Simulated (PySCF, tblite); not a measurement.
# C2H6GeOSi: diradical character, part 2 of 4

tblite 0.8.0 and PySCF 2.14.0. Atoms count from 0.

### Step 7. Diradical character: HF/def2-SVP, geometry of multiplicity 3

What the job is given:

```
{"job": {"kind": "bs", "xc": "HF", "basis": "def2-SVP", "rks": true, "grid": 1}, "charge": 0, "high_spin_multiplicity": 3}
Ge     0.436006    -0.271894    -1.563858
Si     2.286868     0.115095    -0.075973
C     -1.480190    -0.241448    -0.905731
C     -1.659660     0.016019     0.575845
O     -2.403009    -0.422422    -1.649520
H      3.057028     1.325944    -0.495361
H      1.770784     0.328024     1.315302
H      3.211289    -1.059791    -0.073838
H     -2.123567    -0.877485     1.022933
H     -2.362198     0.855051     0.697403
H     -0.722402     0.238148     1.101071
```

Level: HF/def2-SVP high-spin, broken-symmetry and restricted single points, gas phase.

The log of the run:

```text
high-spin state, multiplicity 3
final grid: 90824 points
cycle   1  E = -2517.6756295936  dE = -2.465e-01  |g| = 5.321e-01  |ddm| = 2.365e+00
cycle   2  E = -2517.7582318386  dE = -8.260e-02  |g| = 4.676e-01  |ddm| = 8.904e-01
cycle   3  E = -2517.8463638160  dE = -8.813e-02  |g| = 6.445e-02  |ddm| = 4.361e-01
cycle   4  E = -2517.8552230925  dE = -8.859e-03  |g| = 2.866e-02  |ddm| = 1.904e-01
cycle   5  E = -2517.8577409718  dE = -2.518e-03  |g| = 1.691e-02  |ddm| = 1.050e-01
cycle   6  E = -2517.8587513336  dE = -1.010e-03  |g| = 9.169e-03  |ddm| = 7.582e-02
cycle   7  E = -2517.8590384593  dE = -2.871e-04  |g| = 5.348e-03  |ddm| = 4.308e-02
cycle   8  E = -2517.8591454755  dE = -1.070e-04  |g| = 4.046e-03  |ddm| = 2.230e-02
cycle   9  E = -2517.8592209149  dE = -7.544e-05  |g| = 3.266e-03  |ddm| = 1.780e-02
cycle  10  E = -2517.8592879614  dE = -6.705e-05  |g| = 2.556e-03  |ddm| = 1.835e-02
cycle  11  E = -2517.8593419284  dE = -5.397e-05  |g| = 1.899e-03  |ddm| = 1.905e-02
cycle  12  E = -2517.8593730774  dE = -3.115e-05  |g| = 1.414e-03  |ddm| = 1.373e-02
cycle  13  E = -2517.8593933610  dE = -2.028e-05  |g| = 6.681e-04  |ddm| = 1.465e-02
cycle  14  E = -2517.8593971716  dE = -3.811e-06  |g| = 3.008e-04  |ddm| = 7.069e-03
cycle  15  E = -2517.8593975834  dE = -4.119e-07  |g| = 1.313e-04  |ddm| = 2.290e-03
cycle  16  E = -2517.8593976384  dE = -5.492e-08  |g| = 6.515e-05  |ddm| = 7.050e-04
cycle  17  E = -2517.8593976513  dE = -1.296e-08  |g| = 2.696e-05  |ddm| = 3.180e-04
cycle  18  E = -2517.8593976535  dE = -2.152e-09  |g| = 1.246e-05  |ddm| = 1.192e-04
converged SCF energy = -2517.8593976535

broken-symmetry state, M_S = 0, start: spins of the second site flipped
final grid: 44200 points
cycle   1  E = -2517.8445146381  dE = -1.352e-02  |g| = 3.707e-02  |ddm| = 2.083e-01
cycle   2  E = -2517.8481884818  dE = -3.674e-03  |g| = 2.017e-02  |ddm| = 1.074e-01
cycle   3  E = -2517.8502260260  dE = -2.038e-03  |g| = 9.318e-03  |ddm| = 1.106e-01
cycle   4  E = -2517.8506900490  dE = -4.640e-04  |g| = 6.114e-03  |ddm| = 4.821e-02
cycle   5  E = -2517.8508738524  dE = -1.838e-04  |g| = 2.595e-03  |ddm| = 3.782e-02
cycle   6  E = -2517.8509044748  dE = -3.062e-05  |g| = 1.540e-03  |ddm| = 1.435e-02
cycle   7  E = -2517.8509134001  dE = -8.925e-06  |g| = 7.744e-04  |ddm| = 7.658e-03
cycle   8  E = -2517.8509159906  dE = -2.590e-06  |g| = 4.971e-04  |ddm| = 3.493e-03
cycle   9  E = -2517.8509174711  dE = -1.481e-06  |g| = 3.403e-04  |ddm| = 2.786e-03
cycle  10  E = -2517.8509183551  dE = -8.840e-07  |g| = 2.350e-04  |ddm| = 2.372e-03
cycle  11  E = -2517.8509188786  dE = -5.235e-07  |g| = 1.522e-04  |ddm| = 2.058e-03
cycle  12  E = -2517.8509191527  dE = -2.741e-07  |g| = 1.042e-04  |ddm| = 1.680e-03
cycle  13  E = -2517.8509192665  dE = -1.138e-07  |g| = 8.503e-05  |ddm| = 8.910e-04
cycle  14  E = -2517.8509193607  dE = -9.420e-08  |g| = 7.000e-05  |ddm| = 8.709e-04
cycle  15  E = -2517.8509194380  dE = -7.728e-08  |g| = 5.610e-05  |ddm| = 8.846e-04
cycle  16  E = -2517.8509195058  dE = -6.777e-08  |g| = 4.079e-05  |ddm| = 1.076e-03
cycle  17  E = -2517.8509195363  dE = -3.052e-08  |g| = 3.260e-05  |ddm| = 7.239e-04
cycle  18  E = -2517.8509195474  dE = -1.112e-08  |g| = 2.944e-05  |ddm| = 3.234e-04
cycle  19  E = -2517.8509195548  dE = -7.431e-09  |g| = 2.720e-05  |ddm| = 2.051e-04
converged SCF energy = -2517.8509195548

<S^2> high spin = 2.0406, broken symmetry = 0.8448
E(HS) - E(BS) = -1860.73 cm-1
J_noodleman = 1860.73 cm-1
J_unprojected = 930.36 cm-1
J_yamaguchi = 1556.14 cm-1

restricted closed-shell singlet
final grid: 44200 points
cycle   1  E = -2517.8329867594  dE = -8.877e-03  |g| = 3.600e-02  |ddm| = 3.667e-01
cycle   2  E = -2517.8334024651  dE = -4.157e-04  |g| = 1.682e-02  |ddm| = 7.609e-02
cycle   3  E = -2517.8334651046  dE = -6.264e-05  |g| = 5.046e-03  |ddm| = 2.026e-02
cycle   4  E = -2517.8334813005  dE = -1.620e-05  |g| = 1.643e-03  |ddm| = 1.625e-02
cycle   5  E = -2517.8334829123  dE = -1.612e-06  |g| = 6.980e-04  |ddm| = 4.271e-03
cycle   6  E = -2517.8334832047  dE = -2.924e-07  |g| = 2.049e-04  |ddm| = 1.944e-03
cycle   7  E = -2517.8334832462  dE = -4.146e-08  |g| = 6.408e-05  |ddm| = 9.429e-04
cycle   8  E = -2517.8334832504  dE = -4.236e-09  |g| = 2.376e-05  |ddm| = 2.785e-04
converged SCF energy = -2517.8334832504
```

Run time: 6.1 s. Hardware: 1 thread of Arm Neoverse V2, shared host; peak memory 0.39 GiB.

From this job:

| quantity | value |
| --- | --- |
| J (Yamaguchi) | 1556 cm⁻¹ |
| low less high spin, projected | 9.1 kcal/mol |
| closed shell less high spin (no spin gap: the broken-symmetry state lies far lower) | 16.3 kcal/mol |

### Step 8. Diradical character: TPSS/def2-SVP, geometry of multiplicity 3

The job, as its differences from that of step 7:

```diff
@@ -1,2 +1,2 @@
-{"job": {"kind": "bs", "xc": "HF", "basis": "def2-SVP", "rks": true, "grid": 1}, "charge": 0, "high_spin_multiplicity": 3}
+{"job": {"kind": "bs", "xc": "TPSS", "basis": "def2-SVP", "rks": true, "grid": 2}, "charge": 0, "high_spin_multiplicity": 3}
 Ge     0.436006    -0.271894    -1.563858
```

With the program's defaults for keys left out, this is: TPSS/def2-SVP high-spin, broken-symmetry and restricted single points, gas phase.

The log of the run:

```text
high-spin state, multiplicity 3
final grid: 90824 points
cycle   1  E = -2521.0105391122  dE = -2.737e-02  |g| = 2.585e-01  |ddm| = 8.223e-01
cycle   2  E = -2520.9037520936  dE =  1.068e-01  |g| = 5.558e-01  |ddm| = 7.409e-01
cycle   3  E = -2521.0283929212  dE = -1.246e-01  |g| = 1.355e-01  |ddm| = 6.315e-01
cycle   4  E = -2521.0337480842  dE = -5.355e-03  |g| = 3.849e-02  |ddm| = 1.923e-01
cycle   5  E = -2521.0343362969  dE = -5.882e-04  |g| = 2.474e-02  |ddm| = 1.211e-01
cycle   6  E = -2521.0348326948  dE = -4.964e-04  |g| = 4.811e-03  |ddm| = 4.249e-02
cycle   7  E = -2521.0348487955  dE = -1.610e-05  |g| = 1.450e-03  |ddm| = 9.918e-03
cycle   8  E = -2521.0348507625  dE = -1.967e-06  |g| = 1.032e-03  |ddm| = 4.490e-03
cycle   9  E = -2521.0348515983  dE = -8.358e-07  |g| = 3.495e-04  |ddm| = 1.854e-03
cycle  10  E = -2521.0348516737  dE = -7.544e-08  |g| = 5.909e-05  |ddm| = 5.667e-04
cycle  11  E = -2521.0348516762  dE = -2.424e-09  |g| = 3.039e-05  |ddm| = 1.467e-04
converged SCF energy = -2521.0348516762

broken-symmetry state, M_S = 0, start: spins of the second site flipped
final grid: 90824 points
cycle   1  E = -2521.0283401567  dE = -5.531e-03  |g| = 4.179e-02  |ddm| = 5.678e-01
cycle   2  E = -2521.0268986002  dE =  1.442e-03  |g| = 7.086e-02  |ddm| = 3.421e-01
cycle   3  E = -2521.0299773244  dE = -3.079e-03  |g| = 3.418e-02  |ddm| = 1.593e-01
cycle   4  E = -2521.0305399981  dE = -5.627e-04  |g| = 4.426e-03  |ddm| = 4.942e-02
cycle   5  E = -2521.0305503559  dE = -1.036e-05  |g| = 1.629e-03  |ddm| = 7.382e-03
cycle   6  E = -2521.0305522060  dE = -1.850e-06  |g| = 6.233e-04  |ddm| = 4.572e-03
cycle   7  E = -2521.0305525558  dE = -3.498e-07  |g| = 3.866e-04  |ddm| = 2.135e-03
cycle   8  E = -2521.0305526939  dE = -1.381e-07  |g| = 1.905e-04  |ddm| = 1.146e-03
cycle   9  E = -2521.0305527626  dE = -6.868e-08  |g| = 8.312e-05  |ddm| = 8.494e-04
cycle  10  E = -2521.0305528183  dE = -5.576e-08  |g| = 5.910e-05  |ddm| = 1.094e-03
cycle  11  E = -2521.0305528502  dE = -3.183e-08  |g| = 5.115e-05  |ddm| = 8.665e-04
cycle  12  E = -2521.0305528877  dE = -3.753e-08  |g| = 2.103e-05  |ddm| = 1.929e-03
cycle  13  E = -2521.0305528893  dE = -1.634e-09  |g| = 1.230e-05  |ddm| = 3.533e-04
converged SCF energy = -2521.0305528893

<S^2> high spin = 2.0040, broken symmetry = 0.8203
E(HS) - E(BS) = -943.47 cm-1
J_noodleman = 943.47 cm-1
J_unprojected = 471.74 cm-1
J_yamaguchi = 797.06 cm-1

restricted closed-shell singlet
final grid: 90824 points
cycle   1  E = -2520.9428654647  dE =  7.354e-02  |g| = 2.964e-01  |ddm| = 2.331e+00
cycle   2  E = -2520.8540019091  dE =  8.886e-02  |g| = 8.130e-01  |ddm| = 2.493e+00
cycle   3  E = -2521.0074167791  dE = -1.534e-01  |g| = 1.885e-01  |ddm| = 9.216e-01
cycle   4  E = -2521.0177018685  dE = -1.029e-02  |g| = 1.270e-01  |ddm| = 2.978e-01
cycle   5  E = -2521.0199887954  dE = -2.287e-03  |g| = 6.935e-02  |ddm| = 1.368e-01
cycle   6  E = -2521.0215920351  dE = -1.603e-03  |g| = 1.788e-02  |ddm| = 1.434e-01
cycle   7  E = -2521.0216487798  dE = -5.674e-05  |g| = 8.245e-03  |ddm| = 7.350e-02
cycle   8  E = -2521.0215721683  dE =  7.661e-05  |g| = 1.041e-02  |ddm| = 1.529e-01
cycle   9  E = -2521.0216951280  dE = -1.230e-04  |g| = 9.200e-04  |ddm| = 1.044e-01
cycle  10  E = -2521.0216954591  dE = -3.311e-07  |g| = 2.787e-04  |ddm| = 5.019e-03
cycle  11  E = -2521.0216955085  dE = -4.936e-08  |g| = 4.484e-05  |ddm| = 1.377e-03
cycle  12  E = -2521.0216955095  dE = -1.013e-09  |g| = 2.601e-05  |ddm| = 3.021e-04
converged SCF energy = -2521.0216955095
```

Wall time 51 s (1 thread of Arm Neoverse V2, shared host); peak memory 0.53 GiB.

Key values:

```csv
quantity,value
J (Yamaguchi),797 cm⁻¹
"low less high spin, projected",4.6 kcal/mol
closed shell less high spin (no spin gap: the broken-symmetry state lies far lower),8.3 kcal/mol
```

### Step 9. Diradical character: PBE/def2-SVP, geometry of multiplicity 3

The job, as its differences from that of step 8:

```diff
@@ -1,2 +1,2 @@
-{"job": {"kind": "bs", "xc": "TPSS", "basis": "def2-SVP", "rks": true, "grid": 2}, "charge": 0, "high_spin_multiplicity": 3}
+{"job": {"kind": "bs", "xc": "PBE", "basis": "def2-SVP", "rks": true, "grid": 1}, "charge": 0, "high_spin_multiplicity": 3}
 Ge     0.436006    -0.271894    -1.563858
```

Level: PBE/def2-SVP high-spin, broken-symmetry and restricted single points, gas phase.

The log of the run:

```text
high-spin state, multiplicity 3
final grid: 44200 points
cycle   1  E = -2520.3144292311  dE = -2.620e-02  |g| = 3.030e-01  |ddm| = 9.809e-01
cycle   2  E = -2520.1185307161  dE =  1.959e-01  |g| = 7.169e-01  |ddm| = 1.017e+00
cycle   3  E = -2520.3466567158  dE = -2.281e-01  |g| = 1.318e-01  |ddm| = 8.177e-01
cycle   4  E = -2520.3494386494  dE = -2.782e-03  |g| = 6.624e-02  |ddm| = 2.412e-01
cycle   5  E = -2520.3518256727  dE = -2.387e-03  |g| = 3.322e-02  |ddm| = 1.897e-01
cycle   6  E = -2520.3527260380  dE = -9.004e-04  |g| = 6.161e-03  |ddm| = 5.739e-02
cycle   7  E = -2520.3527497743  dE = -2.374e-05  |g| = 1.490e-03  |ddm| = 1.289e-02
cycle   8  E = -2520.3527512316  dE = -1.457e-06  |g| = 9.183e-04  |ddm| = 4.082e-03
cycle   9  E = -2520.3527518429  dE = -6.113e-07  |g| = 3.118e-04  |ddm| = 1.533e-03
cycle  10  E = -2520.3527518999  dE = -5.705e-08  |g| = 8.633e-05  |ddm| = 4.878e-04
cycle  11  E = -2520.3527519049  dE = -4.977e-09  |g| = 2.980e-05  |ddm| = 1.685e-04
converged SCF energy = -2520.3527519049

broken-symmetry state, M_S = 0, start: spins of the second site flipped
final grid: 44200 points
cycle   1  E = -2520.3458952200  dE = -3.536e-03  |g| = 4.667e-02  |ddm| = 6.215e-01
cycle   2  E = -2520.3403928756  dE =  5.502e-03  |g| = 9.455e-02  |ddm| = 5.486e-01
cycle   3  E = -2520.3482624370  dE = -7.870e-03  |g| = 3.966e-02  |ddm| = 3.021e-01
cycle   4  E = -2520.3490267929  dE = -7.644e-04  |g| = 5.608e-03  |ddm| = 6.693e-02
cycle   5  E = -2520.3490463545  dE = -1.956e-05  |g| = 2.169e-03  |ddm| = 1.198e-02
cycle   6  E = -2520.3490498604  dE = -3.506e-06  |g| = 7.691e-04  |ddm| = 8.060e-03
cycle   7  E = -2520.3490503507  dE = -4.903e-07  |g| = 5.333e-04  |ddm| = 2.448e-03
cycle   8  E = -2520.3490505575  dE = -2.068e-07  |g| = 2.379e-04  |ddm| = 1.319e-03
cycle   9  E = -2520.3490506342  dE = -7.669e-08  |g| = 7.195e-05  |ddm| = 9.085e-04
cycle  10  E = -2520.3490506664  dE = -3.223e-08  |g| = 4.953e-05  |ddm| = 8.418e-04
cycle  11  E = -2520.3490506836  dE = -1.719e-08  |g| = 3.679e-05  |ddm| = 5.978e-04
cycle  12  E = -2520.3490507078  dE = -2.421e-08  |g| = 1.945e-05  |ddm| = 1.692e-03
cycle  13  E = -2520.3490507086  dE = -7.885e-10  |g| = 6.383e-06  |ddm| = 2.622e-04
converged SCF energy = -2520.3490507086

<S^2> high spin = 2.0030, broken symmetry = 0.8188
E(HS) - E(BS) = -812.32 cm-1
J_noodleman = 812.32 cm-1
J_unprojected = 406.16 cm-1
J_yamaguchi = 685.95 cm-1

restricted closed-shell singlet
final grid: 44200 points
cycle   1  E = -2520.2582106418  dE =  7.680e-02  |g| = 3.163e-01  |ddm| = 2.346e+00
cycle   2  E = -2519.9589932220  dE =  2.992e-01  |g| = 1.186e+00  |ddm| = 2.508e+00
cycle   3  E = -2520.3179817097  dE = -3.590e-01  |g| = 2.359e-01  |ddm| = 1.580e+00
cycle   4  E = -2520.3350099222  dE = -1.703e-02  |g| = 1.449e-01  |ddm| = 3.665e-01
cycle   5  E = -2520.3385068954  dE = -3.497e-03  |g| = 7.307e-02  |ddm| = 1.584e-01
cycle   6  E = -2520.3396540248  dE = -1.147e-03  |g| = 4.292e-02  |ddm| = 3.175e-01
cycle   7  E = -2520.3163880670  dE =  2.327e-02  |g| = 1.288e-01  |ddm| = 1.718e+00
cycle   8  E = -2520.3403510272  dE = -2.396e-02  |g| = 1.504e-02  |ddm| = 1.663e+00
cycle   9  E = -2520.3372669556  dE =  3.084e-03  |g| = 4.596e-02  |ddm| = 7.166e-01
cycle  10  E = -2520.2832515196  dE =  5.402e-02  |g| = 1.903e-01  |ddm| = 2.406e+00
cycle  11  E = -2520.2846545159  dE = -1.403e-03  |g| = 1.870e-01  |ddm| = 1.704e-01
cycle  12  E = -2520.3404359226  dE = -5.578e-02  |g| = 1.505e-02  |ddm| = 2.385e+00
cycle  13  E = -2520.3405157718  dE = -7.985e-05  |g| = 8.472e-03  |ddm| = 4.530e-02
cycle  14  E = -2520.3405094849  dE =  6.287e-06  |g| = 7.899e-03  |ddm| = 8.826e-02
cycle  15  E = -2520.3378157586  dE =  2.694e-03  |g| = 4.083e-02  |ddm| = 5.003e-01
cycle  16  E = -2520.3364342062  dE =  1.382e-03  |g| = 5.044e-02  |ddm| = 1.182e+00
cycle  17  E = -2520.3334550570  dE =  2.979e-03  |g| = 6.566e-02  |ddm| = 2.238e-01
cycle  18  E = -2520.3403938000  dE = -6.939e-03  |g| = 1.076e-02  |ddm| = 1.002e+00
cycle  19  E = -2520.2829919490  dE =  5.740e-02  |g| = 1.903e-01  |ddm| = 2.438e+00
cycle  20  E = -2520.2829441772  dE =  4.777e-05  |g| = 1.904e-01  |ddm| = 1.435e-02
cycle  21  E = -2520.2845417504  dE = -1.598e-03  |g| = 1.882e-01  |ddm| = 2.794e-01
cycle  22  E = -2520.2844630076  dE =  7.874e-05  |g| = 1.883e-01  |ddm| = 9.442e-03
cycle  23  E = -2520.3399098882  dE = -5.545e-02  |g| = 2.002e-02  |ddm| = 2.343e+00
cycle  24  E = -2520.2851544487  dE =  5.476e-02  |g| = 1.853e-01  |ddm| = 2.333e+00
cycle  25  E = -2520.3384768766  dE = -5.332e-02  |g| = 3.551e-02  |ddm| = 2.433e+00
cycle  26  E = -2520.3402539291  dE = -1.777e-03  |g| = 1.386e-02  |ddm| = 3.028e-01
cycle  27  E = -2520.2943555745  dE =  4.590e-02  |g| = 1.684e-01  |ddm| = 2.125e+00
cycle  28  E = -2520.2876718042  dE =  6.684e-03  |g| = 1.806e-01  |ddm| = 4.006e-01
cycle  29  E = -2520.2846735915  dE =  2.998e-03  |g| = 1.859e-01  |ddm| = 2.747e-01
cycle  30  E = -2520.2834158213  dE =  1.258e-03  |g| = 1.879e-01  |ddm| = 5.191e-01
cycle  31  E = -2520.2831174303  dE =  2.984e-04  |g| = 1.887e-01  |ddm| = 1.537e-01
cycle  32  E = -2520.3403371464  dE = -5.722e-02  |g| = 1.193e-02  |ddm| = 2.435e+00
cycle  33  E = -2520.3315254202  dE =  8.812e-03  |g| = 7.420e-02  |ddm| = 8.557e-01
cycle  34  E = -2520.3058094007  dE =  2.572e-02  |g| = 1.464e-01  |ddm| = 1.140e+00
cycle  35  E = -2520.2832999207  dE =  2.251e-02  |g| = 1.888e-01  |ddm| = 1.349e+00
SCF not converged, last energy = -2520.2832999207
restart with level shift 0.3
final grid: 44200 points
cycle   1  E = -2520.3397454547  dE = -4.738e-03  |g| = 5.122e-02  |ddm| = 2.632e-01
cycle   2  E = -2520.3396234574  dE =  1.220e-04  |g| = 6.800e-02  |ddm| = 1.094e-01
cycle   3  E = -2520.3404426815  dE = -8.192e-04  |g| = 1.784e-02  |ddm| = 5.280e-02
cycle   4  E = -2520.3405335669  dE = -9.089e-05  |g| = 4.477e-03  |ddm| = 2.628e-02
cycle   5  E = -2520.3405458507  dE = -1.228e-05  |g| = 1.711e-03  |ddm| = 1.333e-02
cycle   6  E = -2520.3405493810  dE = -3.530e-06  |g| = 9.227e-04  |ddm| = 7.612e-03
cycle   7  E = -2520.3405506918  dE = -1.311e-06  |g| = 7.516e-04  |ddm| = 4.687e-03
cycle   8  E = -2520.3405512765  dE = -5.847e-07  |g| = 4.907e-04  |ddm| = 2.821e-03
cycle   9  E = -2520.3405515331  dE = -2.566e-07  |g| = 2.712e-04  |ddm| = 1.806e-03
cycle  10  E = -2520.3405516383  dE = -1.052e-07  |g| = 1.763e-04  |ddm| = 1.145e-03
cycle  11  E = -2520.3405516876  dE = -4.926e-08  |g| = 1.177e-04  |ddm| = 7.554e-04
cycle  12  E = -2520.3405517112  dE = -2.358e-08  |g| = 9.175e-05  |ddm| = 5.072e-04
cycle  13  E = -2520.3405517241  dE = -1.291e-08  |g| = 6.985e-05  |ddm| = 3.470e-04
cycle  14  E = -2520.3405517322  dE = -8.089e-09  |g| = 5.382e-05  |ddm| = 2.532e-04
level shift removed, Fock matrix diagonalised once more
converged SCF energy = -2520.3405517322
```

Wall time 42 s (1 thread of Arm Neoverse V2, shared host); peak memory 0.53 GiB.

From this job:

```
                                                                           quantity         value
                                                                      J (Yamaguchi)      686 cm⁻¹
                                                      low less high spin, projected  3.9 kcal/mol
closed shell less high spin (no spin gap: the broken-symmetry state lies far lower)  7.7 kcal/mol
```

### Step 10. Diradical character: PBE/def2-SVP in n-hexane, geometry of multiplicity 3

The job, as its differences from that of step 9:

```diff
@@ -1,2 +1,2 @@
-{"job": {"kind": "bs", "xc": "PBE", "basis": "def2-SVP", "rks": true, "grid": 1}, "charge": 0, "high_spin_multiplicity": 3}
+{"job": {"kind": "bs", "xc": "PBE", "basis": "def2-SVP", "rks": true, "grid": 1, "solvent": "n-hexane"}, "charge": 0, "high_spin_multiplicity": 3}
 Ge     0.436006    -0.271894    -1.563858
```

With the program's defaults for keys left out, this is: PBE/def2-SVP high-spin, broken-symmetry and restricted single points, IEF-PCM n-hexane.

The log of the run:

```text
high-spin state, multiplicity 3
final grid: 44200 points
cycle   1  E = -2520.1501908796  dE = -2.494e-01  |g| = 6.957e-01  |ddm| = 2.473e+00
cycle   2  E = -2515.9268169496  dE =  4.223e+00  |g| = 2.325e+00  |ddm| = 3.132e+00
cycle   3  E = -2520.2588610636  dE = -4.332e+00  |g| = 4.127e-01  |ddm| = 3.058e+00
cycle   4  E = -2520.3385720071  dE = -7.971e-02  |g| = 1.840e-01  |ddm| = 7.150e-01
cycle   5  E = -2520.3519960383  dE = -1.342e-02  |g| = 6.548e-02  |ddm| = 2.507e-01
cycle   6  E = -2520.3530459541  dE = -1.050e-03  |g| = 4.140e-02  |ddm| = 1.167e-01
cycle   7  E = -2520.3543566297  dE = -1.311e-03  |g| = 1.002e-02  |ddm| = 9.224e-02
cycle   8  E = -2520.3544191219  dE = -6.249e-05  |g| = 2.588e-03  |ddm| = 1.997e-02
cycle   9  E = -2520.3544245529  dE = -5.431e-06  |g| = 6.609e-04  |ddm| = 5.488e-03
cycle  10  E = -2520.3544248473  dE = -2.945e-07  |g| = 3.279e-04  |ddm| = 1.252e-03
cycle  11  E = -2520.3544249366  dE = -8.923e-08  |g| = 1.172e-04  |ddm| = 6.824e-04
cycle  12  E = -2520.3544249497  dE = -1.312e-08  |g| = 3.782e-05  |ddm| = 2.936e-04
cycle  13  E = -2520.3544249506  dE = -9.150e-10  |g| = 1.883e-05  |ddm| = 9.557e-05
converged SCF energy = -2520.3544249506

broken-symmetry state, M_S = 0, start: spins of the second site flipped
final grid: 44200 points
cycle   1  E = -2520.3482579760  dE = -4.228e-03  |g| = 4.482e-02  |ddm| = 6.169e-01
cycle   2  E = -2520.3449638789  dE =  3.294e-03  |g| = 8.503e-02  |ddm| = 4.673e-01
cycle   3  E = -2520.3503386602  dE = -5.375e-03  |g| = 3.501e-02  |ddm| = 2.375e-01
cycle   4  E = -2520.3509093612  dE = -5.707e-04  |g| = 5.347e-03  |ddm| = 5.598e-02
cycle   5  E = -2520.3509244719  dE = -1.511e-05  |g| = 1.906e-03  |ddm| = 9.940e-03
cycle   6  E = -2520.3509272396  dE = -2.768e-06  |g| = 7.569e-04  |ddm| = 6.999e-03
cycle   7  E = -2520.3509275563  dE = -3.166e-07  |g| = 6.118e-04  |ddm| = 2.206e-03
cycle   8  E = -2520.3509278338  dE = -2.775e-07  |g| = 1.691e-04  |ddm| = 1.351e-03
cycle   9  E = -2520.3509278860  dE = -5.222e-08  |g| = 5.448e-05  |ddm| = 8.516e-04
cycle  10  E = -2520.3509279102  dE = -2.415e-08  |g| = 3.925e-05  |ddm| = 7.861e-04
cycle  11  E = -2520.3509279207  dE = -1.057e-08  |g| = 3.055e-05  |ddm| = 4.735e-04
cycle  12  E = -2520.3509279335  dE = -1.281e-08  |g| = 2.086e-05  |ddm| = 1.081e-03
cycle  13  E = -2520.3509279345  dE = -9.172e-10  |g| = 7.510e-06  |ddm| = 3.099e-04
converged SCF energy = -2520.3509279345

<S^2> high spin = 2.0029, broken symmetry = 0.8009
E(HS) - E(BS) = -767.51 cm-1
J_noodleman = 767.51 cm-1
J_unprojected = 383.75 cm-1
J_yamaguchi = 638.49 cm-1

restricted closed-shell singlet
final grid: 44200 points
cycle   1  E = -2520.2678733474  dE =  7.051e-02  |g| = 2.947e-01  |ddm| = 2.333e+00
cycle   2  E = -2520.1899693955  dE =  7.790e-02  |g| = 7.995e-01  |ddm| = 2.498e+00
cycle   3  E = -2520.3293107431  dE = -1.393e-01  |g| = 1.864e-01  |ddm| = 8.153e-01
cycle   4  E = -2520.3394662971  dE = -1.016e-02  |g| = 1.218e-01  |ddm| = 2.754e-01
cycle   5  E = -2520.3418924363  dE = -2.426e-03  |g| = 6.763e-02  |ddm| = 1.425e-01
cycle   6  E = -2520.3432934002  dE = -1.401e-03  |g| = 1.545e-02  |ddm| = 1.249e-01
cycle   7  E = -2520.3431149442  dE =  1.785e-04  |g| = 1.428e-02  |ddm| = 1.815e-01
cycle   8  E = -2520.3420763048  dE =  1.039e-03  |g| = 2.933e-02  |ddm| = 5.205e-01
cycle   9  E = -2520.3433702993  dE = -1.294e-03  |g| = 1.714e-03  |ddm| = 3.617e-01
cycle  10  E = -2520.3433712473  dE = -9.480e-07  |g| = 5.281e-04  |ddm| = 2.810e-03
cycle  11  E = -2520.3433714446  dE = -1.973e-07  |g| = 1.057e-04  |ddm| = 3.296e-03
cycle  12  E = -2520.3433714451  dE = -4.447e-10  |g| = 9.800e-05  |ddm| = 1.049e-03
converged SCF energy = -2520.3433714451
```

It took 13 s on 1 thread of Arm Neoverse V2, shared host; peak memory 0.59 GiB.

Key values:

| quantity | value |
| --- | --- |
| J (Yamaguchi) | 638 cm⁻¹ |
| low less high spin, projected | 3.7 kcal/mol |
| closed shell less high spin (no spin gap: the broken-symmetry state lies far lower) | 6.9 kcal/mol |

(Continued in part 3 of 4.)
